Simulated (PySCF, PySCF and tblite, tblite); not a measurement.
# C4H9FGe: a scan of pseudorotation, part 3 of 4

PySCF and tblite. Atoms count from 0. Earlier steps stand in the parts before.

## (13) Shieldings, coordinate held at 323.6: PBE0/pcSseg-1 in chloroform

The job: settings as JSON, then the geometry in Å.

```
{"job": {"kind": "nmr", "xc": "PBE0", "basis": "pcSseg-1", "solvent": "chloroform", "every": 2, "pop": false}, "charge": 0, "multiplicity": 1}
F      0.580933    -1.027490    -1.895782
C      0.190528    -1.154842    -0.567736
C     -1.154286    -0.439774    -0.413991
C     -0.940489     1.065358    -0.276517
Ge     0.545407     1.138072     1.019574
C      1.292057    -0.553048     0.309811
H      0.077673    -2.233821    -0.409301
H     -1.782122    -0.684049    -1.272650
H     -1.639385    -0.826559     0.485822
H     -0.623337     1.487340    -1.230433
H     -1.860304     1.564019     0.020761
H      0.100357     1.007226     2.450712
H      1.467660     2.322824     0.942011
H      2.169757    -0.378121    -0.309524
H      1.582636    -1.255944     1.088755
```

Log:

```text
coarse grid: 55688 points
cycle   1  E = -2333.7958749729  dE = -9.435e-02  |g| = 9.873e-01  |ddm| = 3.446e+00
cycle   2  E = -2333.7455335919  dE =  5.034e-02  |g| = 1.090e+00  |ddm| = 1.082e+00
cycle   3  E = -2333.8888053040  dE = -1.433e-01  |g| = 1.031e-01  |ddm| = 6.847e-01
cycle   4  E = -2333.8902686114  dE = -1.463e-03  |g| = 4.447e-02  |ddm| = 7.972e-02
cycle   5  E = -2333.8905244375  dE = -2.558e-04  |g| = 5.599e-03  |ddm| = 2.847e-02
cycle   6  E = -2333.8905300201  dE = -5.583e-06  |g| = 1.918e-03  |ddm| = 5.615e-03
final grid: 117824 points
cycle   7  E = -2333.8905021078  dE =  5.626e-07  |g| = 2.487e-03  |ddm| = 3.691e-03
cycle   8  E = -2333.8905008981  dE =  1.210e-06  |g| = 3.362e-03  |ddm| = 4.454e-03
cycle   9  E = -2333.8905035858  dE = -2.688e-06  |g| = 2.220e-04  |ddm| = 2.570e-03
cycle  10  E = -2333.8905035918  dE = -5.973e-09  |g| = 2.147e-05  |ddm| = 1.322e-04
cycle  11  E = -2333.8905035919  dE = -8.413e-11  |g| = 3.947e-06  |ddm| = 1.674e-05
converged SCF energy = -2333.8905035919

GIAO shielding tensors (ppm)
atom      isotropic    diamagn.    paramagn.     s11        s22        s33       span
  0 F      360.295     475.631    -115.337    263.324    373.467    444.093    180.768
  1 C       88.001     242.940    -154.939     54.079     76.846    133.079     79.000
  2 C      147.382     248.509    -101.127    127.334    148.968    165.843     38.509
  3 C      177.435     249.674     -72.239    160.438    181.751    190.115     29.678
  4 Ge    1447.635    2754.679   -1307.043   1314.283   1458.896   1569.727    255.445
  5 C      169.643     250.564     -80.921    143.843    163.915    201.169     57.325
  6 H       26.100      29.452      -3.352     23.189     24.899     30.211      7.022
  7 H       29.177      29.630      -0.453     24.001     26.973     36.559     12.558
  8 H       30.208      30.848      -0.640     25.598     27.790     37.237     11.639
  9 H       30.531      30.293       0.238     25.650     27.457     38.488     12.838
 10 H       30.455      29.545       0.910     24.888     27.269     39.208     14.320
 11 H       27.866      29.132      -1.267     21.607     21.846     40.144     18.538
 12 H       27.360      28.741      -1.380     20.955     21.264     39.861     18.906
 13 H       30.324      29.793       0.531     25.226     27.955     37.791     12.564
 14 H       30.023      29.628       0.395     24.381     27.552     38.136     13.755
```

It took 22 s on 1 thread of Intel Xeon Platinum 8488C, shared host; peak memory 0.94 GiB.

In short: HOMO -8.01 eV, LUMO 1.20 eV; dipole 1.83 D.

## (14) Couplings, coordinate held at 359.8: B3LYP/pcseg-1+pcJ-1

The job: settings as JSON, then the geometry in Å.

```
{"job": {"kind": "j", "xc": "B3LYP", "basis": {"default": "pcseg-1", "H": "pcJ-1", "F": "pcJ-1"}, "nuclei": ["H", "F"], "every": 4, "pop": false}, "charge": 0, "multiplicity": 1}
F      0.520669    -1.599134    -1.725476
C      0.156188    -1.221189    -0.438242
C     -1.140584    -0.390119    -0.521596
C     -0.916148     1.097006    -0.246074
Ge     0.529631     1.087871     1.096962
C      1.328649    -0.474627     0.196570
H     -0.042004    -2.166939     0.078491
H     -1.584509    -0.549294    -1.505358
H     -1.835691    -0.783470     0.223480
H     -0.554969     1.599858    -1.144622
H     -1.848153     1.575223     0.045837
H      0.066383     0.804569     2.499710
H      1.422124     2.295743     1.149578
H      1.971138    -0.113937    -0.608474
H      1.927487    -1.140262     0.813631
```

Log:

```text
coarse grid: 55688 points
cycle   1  E = -2334.3973876377  dE = -1.113e-01  |g| = 6.290e-01  |ddm| = 3.380e+00
cycle   2  E = -2334.3242845356  dE =  7.310e-02  |g| = 9.043e-01  |ddm| = 1.250e+00
cycle   3  E = -2334.4760306570  dE = -1.517e-01  |g| = 6.224e-02  |ddm| = 7.381e-01
cycle   4  E = -2334.4765110281  dE = -4.804e-04  |g| = 3.351e-02  |ddm| = 7.423e-02
cycle   5  E = -2334.4767364329  dE = -2.254e-04  |g| = 7.905e-03  |ddm| = 3.277e-02
cycle   6  E = -2334.4767514472  dE = -1.501e-05  |g| = 1.954e-03  |ddm| = 9.857e-03
cycle   7  E = -2334.4767524511  dE = -1.004e-06  |g| = 3.598e-04  |ddm| = 2.519e-03
final grid: 117824 points
cycle   8  E = -2334.4766390125  dE = -1.181e-07  |g| = 4.338e-04  |ddm| = 2.467e-03
cycle   9  E = -2334.4766389809  dE =  3.159e-08  |g| = 5.831e-04  |ddm| = 8.180e-04
cycle  10  E = -2334.4766390555  dE = -7.467e-08  |g| = 5.002e-05  |ddm| = 4.539e-04
cycle  11  E = -2334.4766390560  dE = -4.625e-10  |g| = 1.076e-05  |ddm| = 4.946e-05
converged SCF energy = -2334.4766390560

Indirect spin-spin couplings (Hz)
  i      j    bonds     total        FC       PSO       DSO        SD
  0 F    6 H    2     59.054    55.466     8.021    -0.556    -3.878
  0 F    7 H    3     33.017    32.544     0.463     0.902    -0.891
  0 F    8 H    3     28.948    29.915     0.716    -1.351    -0.332
  0 F    9 H    4      0.292     0.110     0.156     0.224    -0.198
  0 F   10 H    4      0.386     0.548     1.085    -1.245    -0.003
  0 F   11 H    4      1.327     2.519     0.582    -1.769    -0.004
  0 F   12 H    4     -0.364     0.739     0.584    -1.582    -0.105
  0 F   13 H    3     42.769    42.338     0.223     1.114    -0.907
  0 F   14 H    3      1.098     0.345     1.648    -0.665    -0.230
  6 H    7 H    3      0.536     0.758     0.880    -1.102         -
  6 H    8 H    3     10.425     9.742    -0.593     1.275         -
  6 H    9 H    4     -1.077    -0.558     1.224    -1.743         -
  6 H   10 H    4     -0.181     0.225     0.999    -1.406         -
  6 H   12 H    4     -2.183    -0.078     0.719    -2.824         -
  6 H   13 H    3      6.590     7.043     1.513    -1.965         -
  6 H   14 H    3     10.668    10.018    -0.400     1.050         -
  7 H    8 H    2    -15.912   -15.937     1.670    -1.645         -
  7 H    9 H    3     10.634    10.088    -0.111     0.657         -
  7 H   10 H    3      0.960     0.879     0.621    -0.540         -
  7 H   11 H    4     -1.450    -0.345     0.832    -1.937         -
  7 H   12 H    4      2.881     4.476     0.744    -2.338         -
  7 H   13 H    4      1.099     1.227     0.748    -0.876         -
  7 H   14 H    4     -1.203    -0.688     1.319    -1.834         -
  8 H    9 H    3     15.484    16.011     1.719    -2.246         -
  8 H   10 H    3      9.377     8.734    -0.062     0.705         -
  8 H   11 H    4      0.152    -0.110    -0.281     0.542         -
  8 H   12 H    4     -2.594     0.014     0.646    -3.254         -
  8 H   13 H    4     -0.965    -0.390     1.257    -1.832         -
  8 H   14 H    4     -0.346    -0.084     0.708    -0.970         -
  9 H   10 H    2    -14.093   -14.693     2.013    -1.414         -
  9 H   11 H    3      6.120     9.317     0.873    -4.071         -
  9 H   12 H    3      0.902     1.449    -0.009    -0.539         -
  9 H   13 H    4      0.747     0.239    -0.468     0.976         -
  9 H   14 H    4     -1.084    -0.227     0.984    -1.841         -
 10 H   11 H    3      0.605     1.196     0.137    -0.728         -
 10 H   12 H    3     -1.962    -0.274     0.488    -2.176         -
 10 H   13 H    4     -1.234    -0.350     0.952    -1.836         -
 10 H   14 H    4     -0.216     0.943     1.053    -2.212         -
 11 H   12 H    2     14.575    18.319     0.538    -4.282         -
 11 H   13 H    3      6.423     9.555     0.821    -3.953         -
 11 H   14 H    3      1.351     1.830     0.075    -0.553         -
 12 H   13 H    3      2.855     3.152    -0.124    -0.173         -
 12 H   14 H    3     -1.316     0.255     0.460    -2.031         -
 13 H   14 H    2    -15.565   -16.227     1.815    -1.154         -
```

Run time: 36 s. Hardware: 1 thread of Intel Xeon Platinum 8488C, shared host; peak memory 0.99 GiB.

In short: HOMO -8.00 eV, LUMO 0.74 eV; dipole 1.54 D.

## (15) Couplings, coordinate held at 72.5: B3LYP/pcseg-1+pcJ-1

The job: settings as JSON, then the geometry in Å.

```
{"job": {"kind": "j", "xc": "B3LYP", "basis": {"default": "pcseg-1", "H": "pcJ-1", "F": "pcJ-1"}, "nuclei": ["H", "F"], "every": 4, "pop": false}, "charge": 0, "multiplicity": 1}
F      0.328675    -2.234387    -1.170704
C      0.078879    -1.239672    -0.241879
C     -1.006778    -0.307648    -0.794596
C     -1.031061     1.041367    -0.058494
Ge     0.610480     1.069210     1.056257
C      1.349399    -0.472356     0.078921
H     -0.284771    -1.759993     0.654701
H     -0.775039    -0.148746    -1.850445
H     -1.973311    -0.808787    -0.744602
H     -1.048294     1.865273    -0.770031
H     -1.931971     1.131450     0.548471
H      0.364011     0.781000     2.510776
H      1.437230     2.322215     0.979161
H      1.820654    -0.149245    -0.850008
H      2.056121    -1.101394     0.615004
```

Log:

```text
coarse grid: 55688 points
cycle   1  E = -2334.4029266362  dE = -1.033e-01  |g| = 6.173e-01  |ddm| = 3.384e+00
cycle   2  E = -2334.3376353498  dE =  6.529e-02  |g| = 8.721e-01  |ddm| = 1.297e+00
cycle   3  E = -2334.4791348486  dE = -1.415e-01  |g| = 5.991e-02  |ddm| = 7.656e-01
cycle   4  E = -2334.4795411684  dE = -4.063e-04  |g| = 3.308e-02  |ddm| = 6.946e-02
cycle   5  E = -2334.4797558276  dE = -2.147e-04  |g| = 7.544e-03  |ddm| = 3.283e-02
cycle   6  E = -2334.4797696898  dE = -1.386e-05  |g| = 1.841e-03  |ddm| = 9.432e-03
cycle   7  E = -2334.4797705817  dE = -8.919e-07  |g| = 3.268e-04  |ddm| = 2.387e-03
final grid: 117824 points
cycle   8  E = -2334.4797643282  dE = -9.284e-08  |g| = 4.270e-04  |ddm| = 2.797e-03
cycle   9  E = -2334.4797642912  dE =  3.704e-08  |g| = 6.007e-04  |ddm| = 8.717e-04
cycle  10  E = -2334.4797643696  dE = -7.841e-08  |g| = 4.237e-05  |ddm| = 5.146e-04
cycle  11  E = -2334.4797643699  dE = -3.502e-10  |g| = 1.212e-05  |ddm| = 4.788e-05
converged SCF energy = -2334.4797643699

Indirect spin-spin couplings (Hz)
  i      j    bonds     total        FC       PSO       DSO        SD
  0 F    6 H    2     59.296    54.714     8.636    -0.519    -3.534
  0 F    7 H    3     21.294    20.854     0.550     0.623    -0.733
  0 F    8 H    3     -1.114    -1.896     1.353    -0.236    -0.335
  0 F    9 H    4     -0.375    -0.246     0.914    -1.026    -0.016
  0 F   11 H    4     -0.699     0.189     0.518    -1.394    -0.013
  0 F   12 H    4      4.817     6.326     0.410    -1.860    -0.059
  0 F   13 H    3     18.576    17.200     1.330     0.430    -0.384
  0 F   14 H    3      2.350     0.899     1.621    -0.057    -0.112
  6 H    7 H    3     10.389    11.029     1.689    -2.328         -
  6 H    8 H    3      8.666     8.175    -0.248     0.738         -
  6 H    9 H    4     -1.465    -0.879     1.156    -1.742         -
  6 H   11 H    4      0.563     0.155    -0.481     0.889         -
  6 H   12 H    4     -3.057    -0.224     0.590    -3.422         -
  6 H   13 H    3     13.241    13.876     1.712    -2.348         -
  6 H   14 H    3      6.883     6.309    -0.084     0.658         -
  7 H    8 H    2    -14.011   -14.001     1.620    -1.629         -
  7 H    9 H    3     16.013    15.251    -0.369     1.131         -
  7 H   10 H    3      7.838     8.229     1.432    -1.823         -
  7 H   11 H    4     -1.711     0.096     0.822    -2.630         -
  7 H   12 H    4     -0.678     0.520     0.374    -1.571         -
  7 H   13 H    4      0.524    -0.196    -0.676     1.396         -
  7 H   14 H    4     -0.923    -0.520     1.146    -1.549         -
  8 H    9 H    3      2.271     2.477     1.103    -1.309         -
  8 H   10 H    3     13.535    12.876    -0.251     0.909         -
  8 H   11 H    4     -0.361     0.368     0.444    -1.173         -
  8 H   12 H    4     -1.095     0.713     0.811    -2.619         -
  8 H   13 H    4     -0.771    -0.376     1.188    -1.582         -
  8 H   14 H    4      0.546     1.035     1.250    -1.739         -
  9 H   10 H    2    -15.664   -16.281     2.020    -1.404         -
  9 H   11 H    3      4.526     7.247     0.798    -3.519         -
  9 H   12 H    3      3.238     3.505    -0.032    -0.234         -
  9 H   13 H    4      0.363     0.332     0.026     0.005         -
  9 H   14 H    4     -1.510    -0.441     1.019    -2.088         -
 10 H   11 H    3      4.174     4.335    -0.063    -0.097         -
 10 H   12 H    3     -0.396     1.787     0.608    -2.790         -
 10 H   13 H    4     -1.288    -0.374     1.009    -1.924         -
 10 H   14 H    4     -0.392     0.681     0.943    -2.017         -
 11 H   12 H    2     14.022    17.748     0.538    -4.264         -
 11 H   13 H    3      5.761     8.830     0.856    -3.926         -
 11 H   14 H    3      0.800     1.242     0.066    -0.508         -
 12 H   13 H    3      2.318     2.760    -0.043    -0.400         -
 12 H   14 H    3     -1.693    -0.096     0.458    -2.056         -
 13 H   14 H    2    -13.290   -13.903     1.861    -1.248         -
```

It took 35 s on 1 thread of Intel Xeon Platinum 8488C, shared host; peak memory 0.91 GiB.

This run: HOMO -7.94 eV, LUMO 0.63 eV; dipole 1.70 D.

## (16) Couplings, coordinate held at 143.6: B3LYP/pcseg-1+pcJ-1

The job: settings as JSON, then the geometry in Å.

```
{"job": {"kind": "j", "xc": "B3LYP", "basis": {"default": "pcseg-1", "H": "pcJ-1", "F": "pcJ-1"}, "nuclei": ["H", "F"], "every": 4, "pop": false}, "charge": 0, "multiplicity": 1}
F      0.554854    -1.852853    -1.560743
C      0.054627    -1.220982    -0.436050
C     -0.939186    -0.142342    -0.883343
C     -1.153142     0.871698     0.234499
Ge     0.705966     1.216133     0.809533
C      1.211544    -0.651117     0.394140
H     -0.469613    -2.005648     0.125195
H     -0.500745     0.358684    -1.751431
H     -1.873447    -0.607601    -1.202296
H     -1.708030     1.735102    -0.126207
H     -1.725763     0.426270     1.049322
H      0.905806     1.611263     2.246524
H      1.418926     2.229882    -0.039428
H      2.124165    -0.710002    -0.198297
H      1.374420    -1.247680     1.289440
```

Log:

```text
coarse grid: 55688 points
cycle   1  E = -2334.4026067336  dE = -1.062e-01  |g| = 6.170e-01  |ddm| = 3.385e+00
cycle   2  E = -2334.3410432732  dE =  6.156e-02  |g| = 8.613e-01  |ddm| = 1.252e+00
cycle   3  E = -2334.4783598031  dE = -1.373e-01  |g| = 5.702e-02  |ddm| = 7.263e-01
cycle   4  E = -2334.4787284932  dE = -3.687e-04  |g| = 3.154e-02  |ddm| = 6.743e-02
cycle   5  E = -2334.4789247300  dE = -1.962e-04  |g| = 7.436e-03  |ddm| = 3.152e-02
cycle   6  E = -2334.4789380619  dE = -1.333e-05  |g| = 1.878e-03  |ddm| = 9.073e-03
cycle   7  E = -2334.4789389936  dE = -9.318e-07  |g| = 3.044e-04  |ddm| = 2.434e-03
final grid: 117824 points
cycle   8  E = -2334.4789790344  dE = -9.265e-08  |g| = 3.600e-04  |ddm| = 2.370e-03
cycle   9  E = -2334.4789790080  dE =  2.639e-08  |g| = 5.119e-04  |ddm| = 7.232e-04
cycle  10  E = -2334.4789790625  dE = -5.453e-08  |g| = 3.423e-05  |ddm| = 4.234e-04
cycle  11  E = -2334.4789790628  dE = -2.265e-10  |g| = 1.055e-05  |ddm| = 3.983e-05
converged SCF energy = -2334.4789790628

Indirect spin-spin couplings (Hz)
  i      j    bonds     total        FC       PSO       DSO        SD
  0 F    6 H    2     58.372    53.952     8.681    -0.599    -3.662
  0 F    7 H    3     23.368    22.796     0.505     0.734    -0.666
  0 F    8 H    3     -0.997    -1.994     1.578    -0.263    -0.318
  0 F    9 H    4      0.766     0.952     0.913    -1.222     0.122
  0 F   10 H    4     -1.406    -1.072     0.621    -1.112     0.156
  0 F   11 H    4      1.439     2.948     0.594    -2.100    -0.003
  0 F   12 H    4     -0.768    -0.376     0.553    -0.801    -0.144
  0 F   13 H    3     39.936    39.594     0.167     1.043    -0.868
  0 F   14 H    3      5.895     5.685     1.314    -0.866    -0.238
  6 H    7 H    3      9.904    10.538     1.683    -2.318         -
  6 H    8 H    3      7.670     7.281    -0.255     0.644         -
  6 H    9 H    4     -1.140    -0.757     1.054    -1.437         -
  6 H   10 H    4      0.351    -0.272    -0.545     1.169         -
  6 H   11 H    4     -0.895     0.274     0.382    -1.552         -
  6 H   12 H    4     -1.519     0.237     0.831    -2.588         -
  6 H   13 H    3      4.287     4.671     1.390    -1.774         -
  6 H   14 H    3     12.497    11.761    -0.506     1.242         -
  7 H    8 H    2    -13.471   -13.557     1.617    -1.531         -
  7 H    9 H    3      6.779     6.228     0.093     0.458         -
  7 H   10 H    3     16.943    17.505     1.757    -2.319         -
  7 H   11 H    4     -2.893     0.037     0.592    -3.522         -
  7 H   12 H    4      0.310    -0.100    -0.486     0.896         -
  7 H   13 H    4      0.412     0.159     0.061     0.192         -
  7 H   14 H    4     -1.101    -0.508     1.229    -1.822         -
  8 H    9 H    3      2.030     1.849     0.489    -0.308         -
  8 H   10 H    3      6.881     6.485     0.173     0.223         -
  8 H   11 H    4      2.539     4.173     0.789    -2.423         -
  8 H   12 H    4     -1.551    -0.537     0.805    -1.819         -
  8 H   13 H    4     -1.047    -0.581     1.276    -1.742         -
  8 H   14 H    4      0.334     0.729     1.073    -1.469         -
  9 H   10 H    2    -14.109   -14.688     2.037    -1.459         -
  9 H   11 H    3     -1.985    -0.259     0.504    -2.230         -
  9 H   12 H    3      0.871     1.348     0.099    -0.576         -
  9 H   13 H    4      0.355     1.407     0.936    -1.988         -
  9 H   14 H    4     -1.464    -0.389     1.021    -2.096         -
 10 H   11 H    3      1.124     1.645     0.016    -0.537         -
 10 H   12 H    3      5.463     8.551     0.877    -3.965         -
 10 H   13 H    4     -1.247    -0.333     1.015    -1.929         -
 10 H   14 H    4      0.171     0.170     0.069    -0.067         -
 11 H   12 H    2     14.681    18.409     0.535    -4.263         -
 11 H   13 H    3     -0.276     1.844     0.552    -2.672         -
 11 H   14 H    3      2.687     2.874    -0.078    -0.109         -
 12 H   13 H    3      5.111     5.208    -0.151     0.054         -
 12 H   14 H    3      5.003     7.670     0.776    -3.443         -
 13 H   14 H    2    -16.561   -17.213     1.836    -1.184         -
```

Run time: 35 s. Hardware: 1 thread of Intel Xeon Platinum 8488C, shared host; peak memory 0.91 GiB.

Key values: HOMO -7.90 eV, LUMO 0.63 eV; dipole 1.71 D.

(Part 3 of 4 ends here.)
